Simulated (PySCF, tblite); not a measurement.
# C5H9BO2: geometry, infrared bands and NMR shifts

Wanted: the infrared bands and NMR shifts of C5H9BO2 (`CBOC1=CCCO1`), by calculation.

Programs: tblite 0.8.0 and PySCF 2.14.0, with density-fitted response routines of our own. Each step states its level of theory. These are calculated values for one molecule in the gas phase, unless marked as measured. Atoms count from 0, in the outputs and in this text.

### Step 1. The starting structure

17 atoms, charge 0, multiplicity 1; geometry from: force field or distance geometry start.

Bonds of the start (Å): C0–B1 1.60, B1–O2 1.47, O2–C3 1.40, C3–C4 1.30, C4–C5 1.49, C5–C6 1.54, C6–O7 1.43, O7–C3 1.39, C0–H8 1.11, C0–H9 1.11, C0–H10 1.10, B1–H11 1.19, C4–H12 1.08, C5–H13 1.11, C5–H14 1.10, C6–H15 1.12, C6–H16 1.11.

### Step 2. Optimising the geometry with GFN2-xTB

Job settings and geometry (Å):

```
{"job": {"kind": "relax", "xc": "GFN2-xTB", "basis": "xTB"}, "charge": 0, "multiplicity": 1}
C      3.543600    -0.546500     0.377000
B      1.959000    -0.530700     0.582200
O      1.098800     0.163700    -0.381700
C     -0.298900     0.217900    -0.260600
C     -1.091200     0.822900    -1.094900
C     -2.512800     0.676800    -0.668800
C     -2.393000    -0.150600     0.619300
O     -0.995300    -0.377000     0.784000
H      3.778400    -1.027500    -0.592000
H      3.909500     0.498000     0.381100
H      4.017800    -1.112600     1.196800
H      1.495300    -1.091500     1.529700
H     -0.760200     1.356400    -1.974000
H     -2.948300     1.674400    -0.465800
H     -3.097200     0.147600    -1.439100
H     -2.787600     0.410700     1.509400
H     -2.925000    -1.120200     0.524400
```

Launch:

```
$ OMP_NUM_THREADS=1 python probes_run.py task.json out
```

This one command runs all jobs of the session in turn.

Output:

```text
step      E/eV     max force
  0    -671.32227    2.908
  1    -671.54685    2.326
  2    -671.68229    0.864
  3    -671.73053    0.551
  4    -671.75923    0.477
  5    -671.76867    0.433
  6    -671.78353    0.210
  7    -671.79172    0.223
  8    -671.80021    0.200
  9    -671.80584    0.205
 10    -671.81121    0.200
 11    -671.81637    0.169
 12    -671.82186    0.162
 13    -671.82695    0.158
 14    -671.83052    0.136
 15    -671.83212    0.080
 16    -671.83280    0.066
 17    -671.83326    0.070
 18    -671.83368    0.075
 19    -671.83399    0.053
 20    -671.83420    0.029
 21    -671.83434    0.032
 22    -671.83448    0.033
 23    -671.83460    0.029
 24    -671.83468    0.028
 25    -671.83473    0.025
 26    -671.83478    0.028
 27    -671.83488    0.038
 28    -671.83504    0.046
 29    -671.83523    0.041
 30    -671.83543    0.027
 31    -671.83560    0.029
 32    -671.83575    0.029
 33    -671.83587    0.023
 34    -671.83595    0.021
 35    -671.83600    0.017
 36    -671.83604    0.018
 37    -671.83609    0.018
 38    -671.83613    0.014
 39    -671.83614    0.007
```

The steps of the relaxation: (not every step is listed)

```
step  energy from step 0 (eV)  largest force (eV/Å)
   0                   0.0000                2.9085
   1                  -0.2246                2.3261
   2                  -0.3600                0.8639
   3                  -0.4083                0.5505
   4                  -0.4370                0.4772
   5                  -0.4464                0.4330
   6                  -0.4613                0.2097
   7                  -0.4695                0.2226
   8                  -0.4779                0.1999
  10                  -0.4889                0.1997
  12                  -0.4996                0.1616
  14                  -0.5082                0.1357
  16                  -0.5105                0.0661
  18                  -0.5114                0.0753
  20                  -0.5119                0.0287
  22                  -0.5122                0.0333
  24                  -0.5124                0.0281
  26                  -0.5125                0.0277
  28                  -0.5128                0.0464
  30                  -0.5132                0.0274
  32                  -0.5135                0.0292
  34                  -0.5137                0.0208
  35                  -0.5137                0.0170
  36                  -0.5138                0.0178
  37                  -0.5138                0.0184
  38                  -0.5139                0.0139
  39                  -0.5139                0.0068
```

Close pairs (by a distance rule), those that changed most:

```
  bond  before (Å)  after (Å)  change (Å)
 B1–O2       1.467      1.349      -0.117
 O2–C3       1.404      1.333      -0.071
 C3–C4       1.300      1.333      +0.033
C6–H15       1.124      1.094      -0.030
 C3–O7       1.389      1.369      -0.020
 C0–H8       1.107      1.088      -0.019
 C0–H9       1.107      1.088      -0.019
C0–H10       1.103      1.086      -0.018
```

The end geometry stands in the next job.

### Step 3. Vibrational analysis with GFN2-xTB

Job settings and geometry (Å):

```
{"job": {"kind": "ir", "xc": "GFN2-xTB", "basis": "xTB"}, "charge": 0, "multiplicity": 1}
C      3.416935    -0.516572     0.350714
B      1.862341    -0.564883     0.650854
O      1.077268     0.076748    -0.239367
C     -0.250648     0.184941    -0.215335
C     -1.018830     0.820199    -1.100670
C     -2.455909     0.690956    -0.688082
C     -2.327762    -0.143236     0.602768
O     -0.940481    -0.403631     0.810020
H      3.637015    -0.949299    -0.623165
H      3.771141     0.511507     0.309295
H      4.010327    -1.043757     1.091246
H      1.410548    -1.120334     1.585556
H     -0.684086     1.343469    -1.971457
H     -2.915274     1.663872    -0.500716
H     -3.053357     0.179540    -1.445817
H     -2.704180     0.388489     1.481556
H     -2.842046    -1.105980     0.529649
```

Output:

```text
mode    cm-1     km/mol
  1    -106.7      1.23
  2      47.6      0.15
  3      93.3      2.32
  4     109.3      0.98
  5     132.2      0.84
  6     271.4      2.65
  7     312.5      0.52
  8     431.2      0.54
  9     566.2      9.17
 10     639.2      0.80
 11     653.5     21.93
 12     704.9      0.83
 13     713.2     11.19
 14     846.0      0.00
 15     850.0      1.70
 16     901.6    128.43
 17     950.9     25.55
 18     974.1     52.21
 19     977.8     31.75
 20    1024.1     27.65
 21    1041.6      0.68
 22    1077.0     36.73
 23    1085.0     56.40
 24    1156.8      2.43
 25    1187.9     11.23
 26    1198.4      0.73
 27    1214.4    200.08
 28    1274.9      7.91
 29    1300.9    574.06
 30    1323.6     66.61
 31    1385.1     26.44
 32    1472.5      0.03
 33    1488.2      1.16
 34    1490.5      4.46
 35    1493.2      0.88
 36    1701.1    125.43
 37    2577.6    140.59
 38    2925.5     10.62
 39    2948.0     58.11
 40    2952.7     32.60
 41    2974.0     55.59
 42    3019.5     26.76
 43    3032.7     18.40
 44    3058.4     37.08
 45    3191.9     10.54
```

Which atoms move in the most intense modes:

```
cm⁻¹  km/mol                                 atoms
 902   128.4   B1 26 %, H11 23 %, H8 17 %, H9 17 %
1085    56.4            H11 51 %, O2 17 %, B1 14 %
1214   200.1                      C3 40 %, B1 21 %
1301   574.1             O2 37 %, B1 28 %, C3 16 %
1324    66.6  H16 29 %, H15 29 %, C6 14 %, C3 11 %
1701   125.4                      C3 56 %, C4 39 %
2578   140.6                              H11 92 %
2948    58.1                    H13 39 %, H14 39 %
```

### Step 4. Nuclear shieldings: PBE0/pcSseg-1

Same as in step 3 but for these lines:

```diff
@@ -1,2 +1,2 @@
-{"job": {"kind": "ir", "xc": "GFN2-xTB", "basis": "xTB"}, "charge": 0, "multiplicity": 1}
+{"job": {"kind": "nmr", "xc": "PBE0", "basis": "pcSseg-1"}, "charge": 0, "multiplicity": 1}
 C      3.416935    -0.516572     0.350714
```

With the program's defaults for keys left out, this is: GIAO PBE0/pcSseg-1 NMR shielding, non-relativistic, gas phase.

Output:

```text
coarse grid: 14272 points
cycle   1  E = -370.6096331153  dE =  1.267e+00  |g| = 7.478e-01  |ddm| = 3.661e+00
cycle   2  E = -370.5466550849  dE =  6.298e-02  |g| = 9.665e-01  |ddm| = 1.039e+00
cycle   3  E = -370.7170259756  dE = -1.704e-01  |g| = 7.755e-02  |ddm| = 5.930e-01
cycle   4  E = -370.7180546450  dE = -1.029e-03  |g| = 3.151e-02  |ddm| = 6.800e-02
cycle   5  E = -370.7182695918  dE = -2.149e-04  |g| = 7.535e-03  |ddm| = 2.570e-02
cycle   6  E = -370.7182778926  dE = -8.301e-06  |g| = 4.611e-03  |ddm| = 1.003e-02
cycle   7  E = -370.7182829277  dE = -5.035e-06  |g| = 5.343e-04  |ddm| = 4.057e-03
final grid: 138016 points
cycle   8  E = -370.7859864585  dE = -3.288e-05  |g| = 1.312e-02  |ddm| = 2.826e-02
cycle   9  E = -370.7859486488  dE =  3.781e-05  |g| = 1.954e-02  |ddm| = 1.868e-02
cycle  10  E = -370.7860182896  dE = -6.964e-05  |g| = 2.091e-03  |ddm| = 1.230e-02
cycle  11  E = -370.7860193665  dE = -1.077e-06  |g| = 3.340e-04  |ddm| = 2.082e-03
cycle  12  E = -370.7860193880  dE = -2.149e-08  |g| = 1.301e-04  |ddm| = 3.221e-04
cycle  13  E = -370.7860193916  dE = -3.662e-09  |g| = 2.805e-05  |ddm| = 1.094e-04
cycle  14  E = -370.7860193918  dE = -1.471e-10  |g| = 9.828e-06  |ddm| = 2.421e-05
converged SCF energy = -370.7860193918

GIAO shielding tensors (ppm)
atom      isotropic    diamagn.    paramagn.     s11        s22        s33       span
  0 C      180.879     253.294     -72.415    165.447    183.542    193.647     28.200
  1 B       50.789     192.565    -141.776    -10.855     58.854    104.367    115.222
  2 O       98.367     396.262    -297.895    -58.745     47.239    306.608    365.353
  3 C       18.826     250.849    -232.023    -75.173     53.214     78.438    153.610
  4 C      108.385     253.968    -145.583     42.505    134.335    148.314    105.809
  5 C      154.736     252.311     -97.575    131.150    161.051    172.007     40.857
  6 C      117.346     240.603    -123.257     79.906    101.371    170.761     90.855
  7 O      207.710     401.045    -193.335    131.308    179.864    311.958    180.650
  8 H       31.366      30.606       0.760     27.286     29.773     37.039      9.753
  9 H       31.367      30.562       0.804     27.287     29.777     37.036      9.750
 10 H       30.998      28.677       2.321     27.529     28.694     36.770      9.241
 11 H       25.926      32.264      -6.338     23.668     24.369     29.741      6.073
 12 H       27.375      32.673      -5.298     24.462     27.229     30.435      5.973
 13 H       28.738      28.897      -0.159     25.044     26.101     35.068     10.024
 14 H       28.739      28.934      -0.196     25.046     26.102     35.068     10.022
 15 H       27.101      28.017      -0.916     22.663     26.360     32.280      9.617
 16 H       27.102      28.054      -0.952     22.660     26.361     32.283      9.623
```

It took 49 s on 1 thread of Arm Neoverse N1, shared host; peak memory 0.82 GiB.

Shifts follow as δ = σ(reference) − σ, with reference shieldings (ppm) from runs at the same level and on the same kind of geometry: ¹H TMS 31.72, ¹³C TMS 186.9, ¹⁷O H2O 336.1, ¹¹B BF3·OEt2 100.1. The references are single molecules in the gas phase, so shifts against H2O, NH3, PH3, H3PO4 or CFCl3 are not on the usual liquid scales and can be off by tens of ppm. Atoms listed in one row are averaged.

```
      atoms                                                  environment  σ (ppm)  δ (ppm)  δ scaled to CDCl3
         C3                                 alkene carbon bearing oxygen     18.8    168.1              162.1
         C4                β carbon of an enol-ether or enamine type C=C    108.4     78.5               74.7
         C6                                          sp3 CH2 bonded to O    117.3     69.6               66.0
         C5                                              allylic sp3 CH2    154.7     32.2               29.5
         C0                                    methyl carbon bonded to B    180.9      6.0                4.0
        H11                           hydrogen on a boron bonded to C, O    25.93     5.79                  –
   H15, H16                           hydrogen on an sp3 CH2 bonded to O    27.10     4.62               4.46
        H12  hydrogen on a β carbon of an enol-ether or enamine type C=C    27.38     4.34               4.20
   H13, H14                               hydrogen on an allylic sp3 CH2    28.74     2.98               2.91
H8, H9, H10                      hydrogen on a methyl carbon bonded to B    31.24     0.47               0.55
         B1                                      boron bonded to C, O, H     50.8     49.3                  –
         O2                                        oxygen bonded to C, B     98.4    237.7                  –
         O7                                                 ether oxygen    207.7    128.4                  –
```

The scaled column applies a straight-line fit of computed shieldings to shifts measured in CDCl3 (root-mean-square error 0.16 ppm for H, 1.9 ppm for C).

Charges from the same density, by scheme (e):

```
atoms  Mulliken    IAO  Hirshfeld  ESP fit
   C0     -0.53  -0.59      -0.20    -0.77
   B1      0.36   0.29       0.20     0.75
   O2     -0.45  -0.32      -0.12    -0.48
   C3      0.53   0.38       0.14     0.51
   C4     -0.26  -0.29      -0.12    -0.45
   C5     -0.21  -0.28      -0.07     0.07
   C6      0.08  -0.06       0.02    -0.12
   O7     -0.50  -0.36      -0.12    -0.30
```

Mayer bond orders: C0–B1 1.02, B1–O2 1.16, O2–C3 0.96, C3–C4 1.72, C4–C5 1.04, C5–C6 1.03, C6–O7 0.88, O7–C3 1.00.

Ring of atoms C3, C4, C5, C6, O7: NICS(0) -4.7, NICS(1) -1.6, NICS(1)zz -1.6 ppm (means of both faces).

### Step 5. Outcome

```
                                                              quantity                             value
                             strongest single infrared mode (GFN2-xTB)             1301 cm⁻¹, 574 km/mol
                                          zero-point energy (GFN2-xTB)                     84.0 kcal/mol
                                ¹³C shifts against TMS (PBE0/pcSseg-1)  168.1, 78.5, 69.6, 32.2, 6.0 ppm
¹H shifts against TMS (PBE0/pcSseg-1, means over atoms taken as alike)  5.79, 4.62, 4.34, 2.98, 0.47 ppm
                           ¹¹B shifts against BF3·OEt2 (PBE0/pcSseg-1)                          49.3 ppm
                                ¹⁷O shifts against H2O (PBE0/pcSseg-1)                  237.7, 128.4 ppm
```

**Reading.** Relaxing lowered the energy by 0.514 eV in 39 steps; the close pair that moved most is B1–O2, from 1.467 to 1.349 Å. The lowest mode is imaginary (107i cm⁻¹), so the xTB geometry is not a minimum. The strongest single mode, at 1301 cm⁻¹, is carried by O2, B1, C3. GFN2-xTB is a fitted tight-binding method: band positions and strengths are rough. Its intensities can rank the bands wrongly. The most deshielded carbon is C3 (alkene carbon bearing oxygen), at 168.1 ppm: an sp2 carbon further deshielded by the attached heteroatom. At PBE0/pcSseg-1: The largest span, 365 ppm, is at O2, where the paramagnetic term is -298 ppm.
